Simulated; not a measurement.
**ThSb (rocksalt): response to moved atoms and strain**

How does ThSb (rocksalt) push back when it is distorted? Each run changes the relaxed cell in one way.

Program: an electronic-structure code. Level of theory: DFT PBE, scalar-relativistic, plane waves, PAW. These are calculated values, not measurements.

### Step 1. The system as given

The structure is cubic, space group Fm-3m (No. 225). The conventional cell has a = 6.370 Å, b = 6.370 Å, c = 6.370 Å, α = 90.00°, β = 90.00°, γ = 90.00°. Th (site symmetry m-3m) is surrounded by 6 Sb at 3.18 Å. Sb (site symmetry m-3m) has 6 Th at 3.18 Å as nearest neighbours.

Structure file:

```
CELL_PARAMETERS angstrom
0.00000 3.18476 3.18476
3.18476 0.00000 3.18476
3.18476 3.18476 0.00000
ATOMIC_POSITIONS crystal
Th 0.50000 0.50000 0.50000
Sb 0.00000 0.00000 0.00000
```

An earlier run at PBE left this cell at 32.302 Å³/atom and 0.00 GPa (10×10×10 mesh).

The changes: atom 1 (Th) moved 0.12 Å along y; atom 1 (Th) moved 0.02 Å along y; strain e4 = +0.02, atoms carried along; strain e4 = +0.03, atoms carried along; all atoms moved at random (σ = 0.03 Å), cell strained at random (1 %); all atoms moved at random (σ = 0.06 Å), cell strained at random (1 %).

### Step 2. Atom 1 (Th) moved 0.12 Å along y

input.yaml reads:

```yaml
crystal:
  lattice:
    - [0.0, 3.1847555433, 3.1847555433]
    - [3.1847555433, 0.0, 3.1847555433]
    - [3.1847555433, 3.1847555433, 0.0]
  atoms:
    - { symbol: Th, position: [0.5188397506, 0.4811602494, 0.5188397506] }
    - { symbol: Sb, position: [0.0, 0.0, 0.0] }
basis:
  ecutwfc: 420
  ecutrho_ratio: 4
kpoints:
  mp_grid: { grid: [10, 10, 10] }
hamiltonian:
  xc: pbe
scf:
  occupations: { method: gaussian, width: 0.05 }
output:
  forces: true
  stress: true
  eigenvalues: true
```

What it wrote, cut to the lines that bear on the results:

```text
Warning: RAYON_NUM_THREADS=2 ignored (pool sized by the plan → 2); use --threads N
[...]
Pseudopotentials: kind: paw
Pseudopotential: Th, paw, valence charge 12, recommended cutoff 420 eV (normal), Th.paw
Pseudopotential: Sb, paw, valence charge 15, recommended cutoff 420 eV (normal), Sb.paw
Functional definition: PBE
[...]
Crystal: 2 atoms, lattice volume = 64.604 Å³
Basis set: ecut = 420 eV, 1243 PW (Γ), exchange–correlation on 64×64×64 points (8 copies of the dense FFT grid, shifted against one another)
Bands: 18, of which v1, the nominal top of the filled ones, is band 14 counted from 1 (13 counted from 0)
Symmetry: 8 space group operations
Space group: I4mm (ITA 107), of the structure as read, at distance tolerance 4.0e-5 Å
k-points: 102 of 1000 (time reversal used)
[...]
SCF iter   1: F=—  HF=-19719.920610 eV  |F-HF|=—  |Δ(HF+E_count)|=         —  Δρ=1.33e-3  dr2=6.89e-4  ethr=1.77e-3  ⟨swp⟩=5.6  Hψ=8169  notcnv=0
[...]
SCF iter   6: F=-19719.919508 eV  HF=-19719.919508 eV  |F-HF|=2.43e-8  |Δ(HF+E_count)|=   8.82e-8  Δρ=8.38e-6  dr2=3.18e-8  ethr=3.70e-10  ⟨swp⟩=6.5  Hψ=8139  notcnv=0
[...]
SCF converged after 6 iterations
Free energy (F): -19719.919508 eV
[...]
E sigma→0 (E₀):  -19719.918656 eV
Entropy (-TS):   -0.001703 eV (-0.852 meV/atom)
Fermi energy:    12.675189 eV
[...]
--- Forces (eV/Å), atoms counted from 1 ---
  atom   1  Th    -0.00000000    -0.85758113    -0.00000000
  atom   2  Sb     0.00000000     0.85759233     0.00000000
[...]
--- Stress (GPa, compression-positive) ---
       -0.076591      -0.000000       0.000000
       -0.000000       1.257881       0.000000
        0.000000       0.000000      -0.076591
  P = ⅓ Tr σ = 0.3682 GPa (3.682 kbar)
--- Band table (eV; the first three rows and the last of 102) ---
  k-point 0: bands = ["-27.6168", "-15.9840", "-15.9804", "-15.9392", "-15.9392", "-15.9378", "-5.4292", "-5.4181", "-5.4181", "2.2711", "11.4027", "11.4027", "11.4140", "12.6581", "12.7019", "12.7019", "13.5325", "13.5352"]
[...]
```

Run time: 5 s. Hardware: 2 threads of an Arm CPU, shared host; peak memory 0.44 GiB.

This gives: volume 32.302 Å³/atom, pressure 0.37 GPa, no gap.

Forces on the atoms, as numbers:

```tsv
atom	x (eV/Å)	y (eV/Å)	z (eV/Å)
Th1	0.000	-0.858	0.000
Sb2	0.000	0.858	0.000
```

### Step 3. Atom 1 (Th) moved 0.02 Å along y

input.yaml: that of step 2 with these lines changed.

```diff
@@ -6,3 +6,3 @@
   atoms:
-    - { symbol: Th, position: [0.5188397506, 0.4811602494, 0.5188397506] }
+    - { symbol: Th, position: [0.5031399584, 0.4968600416, 0.5031399584] }
     - { symbol: Sb, position: [0.0, 0.0, 0.0] }
```

What it wrote, cut to the lines that bear on the results:

```text
Warning: RAYON_NUM_THREADS=2 ignored (pool sized by the plan → 2); use --threads N
[...]
[... 4 set-up lines as earlier in the session ...]
[...]
Crystal: 2 atoms, lattice volume = 64.604 Å³
Basis set: ecut = 420 eV, 1243 PW (Γ), exchange–correlation on 64×64×64 points (8 copies of the dense FFT grid, shifted against one another)
Bands: 18, of which v1, the nominal top of the filled ones, is band 14 counted from 1 (13 counted from 0)
[... 2 set-up lines as earlier in the session ...]
k-points: 102 of 1000 (time reversal used)
[...]
the search or the solves at the SCF's close seem to have found levels that the self-consistency loop had missed (the run counts 1). By its estimate they hold under 1e-12 electrons; where the run keeps them, the occupations were computed again with them
[...]
SCF converged after 6 iterations
Free energy (F): -19719.968941 eV
[...]
E sigma→0 (E₀):  -19719.968070 eV
Entropy (-TS):   -0.001742 eV (-0.871 meV/atom)
Fermi energy:    12.681709 eV
[...]
--- Forces (eV/Å), atoms counted from 1 ---
  atom   1  Th    -0.00000000    -0.13956336     0.00000000
  atom   2  Sb     0.00000000     0.13956060     0.00000000
[...]
--- Stress (GPa, compression-positive) ---
        0.002246      -0.000000       0.000000
       -0.000000       0.038978       0.000000
        0.000000       0.000000       0.002246
  P = ⅓ Tr σ = 0.0145 GPa (0.145 kbar)
--- Band table (eV; the first three rows and the last of 102) ---
  k-point 0: bands = ["-27.6193", "-15.9777", "-15.9776", "-15.9347", "-15.9347", "-15.9347", "-5.4211", "-5.4208", "-5.4208", "2.2710", "11.4621", "11.4621", "11.4624", "12.6552", "12.6565", "12.6565", "13.5296", "13.5306"]
[...]
```

Run time: 7.4 s. Hardware: 2 threads of an Arm CPU, shared host; peak memory 0.44 GiB.

Result: volume 32.302 Å³/atom, pressure 0.01 GPa, a metal on this mesh.

Forces on the atoms, as numbers:

```tsv
atom	x (eV/Å)	y (eV/Å)	z (eV/Å)
Th1	0.000	-0.140	0.000
Sb2	0.000	0.140	0.000
```

### Step 4. Strain e4 = +0.02, atoms carried along

input.yaml reads:

```yaml
crystal:
  lattice:
    - [0.0, 3.2166030987, 3.2166030987]
    - [3.1847555433, 0.0318475554, 3.1847555433]
    - [3.1847555433, 3.1847555433, 0.0318475554]
  atoms:
    - { symbol: Th, position: [0.5, 0.5, 0.5] }
    - { symbol: Sb, position: [0.0, 0.0, 0.0] }
basis:
  ecutwfc: 420
  ecutrho_ratio: 4
kpoints:
  mp_grid: { grid: [10, 10, 10] }
hamiltonian:
  xc: pbe
scf:
  occupations: { method: gaussian, width: 0.05 }
output:
  forces: true
  stress: true
  eigenvalues: true
```

What it wrote, cut to the lines that bear on the results:

```text
Warning: RAYON_NUM_THREADS=2 ignored (pool sized by the plan → 2); use --threads N
[...]
[... 4 set-up lines as earlier in the session ...]
[...]
Crystal: 2 atoms, lattice volume = 64.597 Å³
Basis set: ecut = 420 eV, 1251 PW (Γ), exchange–correlation on 64×64×64 points (8 copies of the dense FFT grid, shifted against one another)
Bands: 18, of which v1, the nominal top of the filled ones, is band 14 counted from 1 (13 counted from 0)
[... 1 set-up line as earlier in the session ...]
Space group: Immm (ITA 71), of the structure as read, at distance tolerance 4.0e-5 Å
k-points: 171 of 1000
[...]
SCF iter   1: F=—  HF=-19719.970644 eV  |F-HF|=—  |Δ(HF+E_count)|=         —  Δρ=1.09e-3  dr2=5.50e-4  ethr=1.77e-3  ⟨swp⟩=5.8  Hψ=13782  notcnv=0
[...]
SCF iter   6: F=-19719.969461 eV  HF=-19719.969461 eV  |F-HF|=5.06e-9  |Δ(HF+E_count)|=   5.08e-8  Δρ=4.15e-6  dr2=1.17e-8  ethr=3.70e-10  ⟨swp⟩=6.6  Hψ=13234  notcnv=0
[...]
SCF converged after 6 iterations
Free energy (F): -19719.969461 eV
[...]
E sigma→0 (E₀):  -19719.968587 eV
Entropy (-TS):   -0.001749 eV (-0.874 meV/atom)
Fermi energy:    12.681260 eV
[...]
--- Forces (eV/Å), atoms counted from 1 ---
  atom   1  Th    -0.00000000     0.00000000     0.00000000
  atom   2  Sb     0.00000000     0.00000000     0.00000000
[...]
--- Stress (GPa, compression-positive) ---
       -0.009000       0.000000      -0.000000
        0.000000       0.010180      -0.213677
       -0.000000      -0.213677       0.010180
  P = ⅓ Tr σ = 0.0038 GPa (0.038 kbar)
--- Band table (eV; the first three rows and the last of 171) ---
  k-point 0: bands = ["-27.6183", "-15.9749", "-15.9749", "-15.9322", "-15.9321", "-15.9318", "-5.4302", "-5.4195", "-5.4085", "2.2724", "11.4286", "11.4651", "11.5059", "12.5707", "12.6500", "12.7453", "13.5334", "13.5345"]
[...]
```

Wall time 4.7 s (2 threads of an Arm CPU, shared host); peak memory 0.47 GiB.

In short: volume 32.299 Å³/atom, pressure 0.00 GPa, metallic.

### Step 5. Strain e4 = +0.03, atoms carried along

input.yaml: that of step 4 with these lines changed.

```diff
@@ -2,5 +2,5 @@
   lattice:
-    - [0.0, 3.2166030987, 3.2166030987]
-    - [3.1847555433, 0.0318475554, 3.1847555433]
-    - [3.1847555433, 3.1847555433, 0.0318475554]
+    - [0.0, 3.2325268764, 3.2325268764]
+    - [3.1847555433, 0.0477713331, 3.1847555433]
+    - [3.1847555433, 3.1847555433, 0.0477713331]
   atoms:
```

What it wrote, cut to the lines that bear on the results:

```text
Warning: RAYON_NUM_THREADS=2 ignored (pool sized by the plan → 2); use --threads N
[...]
[... 4 set-up lines as earlier in the session ...]
[...]
Crystal: 2 atoms, lattice volume = 64.589 Å³
Basis set: ecut = 420 eV, 1259 PW (Γ), exchange–correlation on 64×64×64 points (8 copies of the dense FFT grid, shifted against one another)
Bands: 18, of which v1, the nominal top of the filled ones, is band 14 counted from 1 (13 counted from 0)
[... 2 set-up lines as earlier in the session ...]
k-points: 171 of 1000
[...]
SCF iter   1: F=—  HF=-19719.969634 eV  |F-HF|=—  |Δ(HF+E_count)|=         —  Δρ=1.12e-3  dr2=6.16e-4  ethr=1.77e-3  ⟨swp⟩=5.8  Hψ=13832  notcnv=0
[...]
SCF iter   6: F=-19719.968400 eV  HF=-19719.968401 eV  |F-HF|=5.79e-9  |Δ(HF+E_count)|=   5.15e-8  Δρ=4.62e-6  dr2=1.37e-8  ethr=3.70e-10  ⟨swp⟩=6.7  Hψ=12636  notcnv=0
[...]
SCF converged after 6 iterations
Free energy (F): -19719.968400 eV
[...]
E sigma→0 (E₀):  -19719.967550 eV
Entropy (-TS):   -0.001700 eV (-0.850 meV/atom)
Fermi energy:    12.678728 eV
[...]
--- Forces (eV/Å), atoms counted from 1 ---
  atom   1  Th    -0.00000000    -0.00000000     0.00000000
  atom   2  Sb     0.00000000     0.00000000     0.00000000
[...]
--- Stress (GPa, compression-positive) ---
       -0.036476       0.000000       0.000000
        0.000000       0.020498      -0.313168
        0.000000      -0.313168       0.020498
  P = ⅓ Tr σ = 0.0015 GPa (0.015 kbar)
--- Band table (eV; the first three rows and the last of 171) ---
  k-point 0: bands = ["-27.6174", "-15.9730", "-15.9730", "-15.9304", "-15.9303", "-15.9297", "-5.4340", "-5.4179", "-5.4017", "2.2740", "11.4133", "11.4666", "11.5293", "12.5307", "12.6433", "12.7926", "13.5376", "13.5381"]
[...]
```

Wall time 4.5 s (2 threads of an Arm CPU, shared host); peak memory 0.46 GiB.

Result: volume 32.295 Å³/atom, pressure 0.00 GPa, no gap.

### Step 6. All atoms moved at random (σ = 0.03 Å), cell strained at random (1 %)

input.yaml reads:

```yaml
crystal:
  lattice:
    - [0.0110743867, 3.2291317166, 3.193601952]
    - [3.2861536333, -0.0223194348, 3.2269957734]
    - [3.2400443591, 3.2164162639, 0.0237898394]
  atoms:
    - { symbol: Th, position: [0.4962410569, 0.4972749781, 0.5107860116] }
    - { symbol: Sb, position: [0.0037589431, 0.0027250219, -0.0107860116] }
basis:
  ecutwfc: 420
  ecutrho_ratio: 4
kpoints:
  mp_grid: { grid: [10, 10, 10] }
hamiltonian:
  xc: pbe
scf:
  occupations: { method: gaussian, width: 0.05 }
output:
  forces: true
  stress: true
  eigenvalues: true
```

What it wrote, cut to the lines that bear on the results:

```text
Warning: RAYON_NUM_THREADS=2 ignored (pool sized by the plan → 2); use --threads N
[...]
[... 4 set-up lines as earlier in the session ...]
[...]
Crystal: 2 atoms, lattice volume = 67.381 Å³
Basis set: ecut = 420 eV, 1327 PW (Γ), exchange–correlation on 64×64×64 points (8 copies of the dense FFT grid, shifted against one another)
Bands: 18, of which v1, the nominal top of the filled ones, is band 14 counted from 1 (13 counted from 0)
Symmetry: 1 space group operations
Space group: P1 (ITA 1), of the structure as read, at distance tolerance 4.1e-5 Å
k-points: 504 of 1000 (time reversal used)
[...]
SCF iter   1: F=—  HF=-19719.918926 eV  |F-HF|=—  |Δ(HF+E_count)|=         —  Δρ=1.24e-3  dr2=6.77e-4  ethr=1.77e-3  ⟨swp⟩=5.6  Hψ=40435  notcnv=0
[...]
SCF iter   6: F=-19719.917847 eV  HF=-19719.917847 eV  |F-HF|=2.32e-8  |Δ(HF+E_count)|=   6.77e-8  Δρ=7.49e-6  dr2=2.87e-8  ethr=3.70e-10  ⟨swp⟩=6.5  Hψ=40424  notcnv=0
[...]
SCF converged after 6 iterations
Free energy (F): -19719.917847 eV
[...]
E sigma→0 (E₀):  -19719.916826 eV
Entropy (-TS):   -0.002042 eV (-1.021 meV/atom)
Fermi energy:    12.079605 eV
[...]
--- Forces (eV/Å), atoms counted from 1 ---
  atom   1  Th    -0.27418694    -0.26415552     0.27390908
  atom   2  Sb     0.27419137     0.26415948    -0.27391258
[...]
--- Stress (GPa, compression-positive) ---
       -4.062053       0.069761      -0.162809
        0.069761      -3.135003       0.057056
       -0.162809       0.057056      -1.378746
  P = ⅓ Tr σ = -2.8586 GPa (-28.586 kbar)
--- Band table (eV; the first three rows and the last of 504) ---
  k-point 0: bands = ["-28.3596", "-16.5734", "-16.5723", "-16.5365", "-16.5344", "-16.5326", "-6.1519", "-6.1398", "-6.1329", "1.8066", "10.7981", "10.8502", "10.8848", "11.9632", "12.0923", "12.1942", "12.8318", "12.8860"]
[...]
```

It took 25 s on 2 threads of an Arm CPU, shared host; peak memory 0.86 GiB.

Result: volume 33.691 Å³/atom, pressure -2.86 GPa, no gap.

Forces on the atoms, as numbers:

```tsv
atom	x (eV/Å)	y (eV/Å)	z (eV/Å)
Th1	-0.274	-0.264	0.274
Sb2	0.274	0.264	-0.274
```

### Step 7. All atoms moved at random (σ = 0.06 Å), cell strained at random (1 %)

input.yaml reads:

```yaml
crystal:
  lattice:
    - [-0.0065158994, 3.170356596, 3.177738078]
    - [3.1140949115, 0.0243065122, 3.1469156664]
    - [3.16759685, 3.1930361228, -0.0291954262]
  atoms:
    - { symbol: Th, position: [0.4982234505, 0.5183779616, 0.475100285] }
    - { symbol: Sb, position: [0.0017765495, -0.0183779616, 0.024899715] }
basis:
  ecutwfc: 420
  ecutrho_ratio: 4
kpoints:
  mp_grid: { grid: [10, 10, 10] }
hamiltonian:
  xc: pbe
scf:
  occupations: { method: gaussian, width: 0.05 }
output:
  forces: true
  stress: true
  eigenvalues: true
```

What it wrote, cut to the lines that bear on the results:

```text
Warning: RAYON_NUM_THREADS=2 ignored (pool sized by the plan → 2); use --threads N
[...]
[... 4 set-up lines as earlier in the session ...]
[...]
Crystal: 2 atoms, lattice volume = 63.309 Å³
Basis set: ecut = 420 eV, 1243 PW (Γ), exchange–correlation on 64×60×64 points (8 copies of the dense FFT grid, shifted against one another)
Bands: 18, of which v1, the nominal top of the filled ones, is band 14 counted from 1 (13 counted from 0)
[... 1 set-up line as earlier in the session ...]
Space group: P1 (ITA 1), of the structure as read, at distance tolerance 4.0e-5 Å
k-points: 504 of 1000 (time reversal used)
[...]
SCF iter   1: F=—  HF=-19719.807125 eV  |F-HF|=—  |Δ(HF+E_count)|=         —  Δρ=1.72e-3  dr2=1.01e-3  ethr=1.77e-3  ⟨swp⟩=5.6  Hψ=40647  notcnv=0
[...]
SCF iter   6: F=-19719.806148 eV  HF=-19719.806148 eV  |F-HF|=8.59e-8  |Δ(HF+E_count)|=   7.66e-8  Δρ=1.53e-5  dr2=9.84e-8  ethr=3.70e-10  ⟨swp⟩=6.8  Hψ=44421  notcnv=0
[...]
SCF converged after 6 iterations
Free energy (F): -19719.806148 eV
[...]
E sigma→0 (E₀):  -19719.805335 eV
Entropy (-TS):   -0.001627 eV (-0.813 meV/atom)
Fermi energy:    12.957876 eV
[...]
--- Forces (eV/Å), atoms counted from 1 ---
  atom   1  Th     0.35205400     1.27808197    -0.73424828
  atom   2  Sb    -0.35205481    -1.27808161     0.73424662
[...]
--- Stress (GPa, compression-positive) ---
        2.896551      -0.385081       0.342847
       -0.385081       3.824732       0.523615
        0.342847       0.523615       1.645293
  P = ⅓ Tr σ = 2.7889 GPa (27.889 kbar)
--- Band table (eV; the first three rows and the last of 504) ---
  k-point 0: bands = ["-27.2469", "-15.7043", "-15.6981", "-15.6563", "-15.6540", "-15.6517", "-5.0852", "-5.0719", "-5.0500", "2.5021", "11.5186", "11.6229", "11.6576", "12.9157", "13.0154", "13.1603", "13.8520", "13.8849"]
[...]
```

Run time: 24 s. Hardware: 2 threads of an Arm CPU, shared host; peak memory 0.83 GiB.

Result: volume 31.655 Å³/atom, pressure 2.79 GPa, a metal on this mesh.

Forces on the atoms, as numbers:

```tsv
atom	x (eV/Å)	y (eV/Å)	z (eV/Å)
Th1	0.352	1.278	-0.734
Sb2	-0.352	-1.278	0.734
```

### Step 8. Results

| change | change of free energy (meV/atom) | largest force (eV/Å) | largest change of stress (GPa) |
| --- | --- | --- | --- |
| atom 1 (Th) moved 0.12 Å along y | 25.41 | 0.858 | 1.25 |
| atom 1 (Th) moved 0.02 Å along y | 0.70 | 0.140 | 0.03 |
| strain e4 = +0.02, atoms carried along | 0.44 | 0.000 | 0.21 |
| strain e4 = +0.03, atoms carried along | 0.97 | 0.000 | 0.31 |
| all atoms moved at random (σ = 0.03 Å), cell strained at random (1 %) | 26.24 | 0.469 | 4.07 |
| all atoms moved at random (σ = 0.06 Å), cell strained at random (1 %) | 82.09 | 1.515 | 3.82 |

Moving atom 1 by 0.12 Å meets a restoring force of 0.858 eV/Å along the move, a force constant of about 7.1 eV/Å². Moving atom 1 by 0.02 Å meets a restoring force of 0.140 eV/Å along the move, a force constant of about 7.0 eV/Å². The strain e4 = +0.02 changes that stress component by -0.21 GPa (compression positive), a ratio of 11 GPa; that is a secant over a finite strain with the atoms carried along, not the elastic constant. The strain e4 = +0.03 changes that stress component by -0.31 GPa (compression positive), a ratio of 10 GPa; that is a secant over a finite strain with the atoms carried along, not the elastic constant. No change lowers the energy by more than 0.5 meV/atom; other distortions weren't tried. Spin–orbit coupling is left out, though the cell holds Th; in elements this heavy it can shift levels and gaps by tenths of an eV.
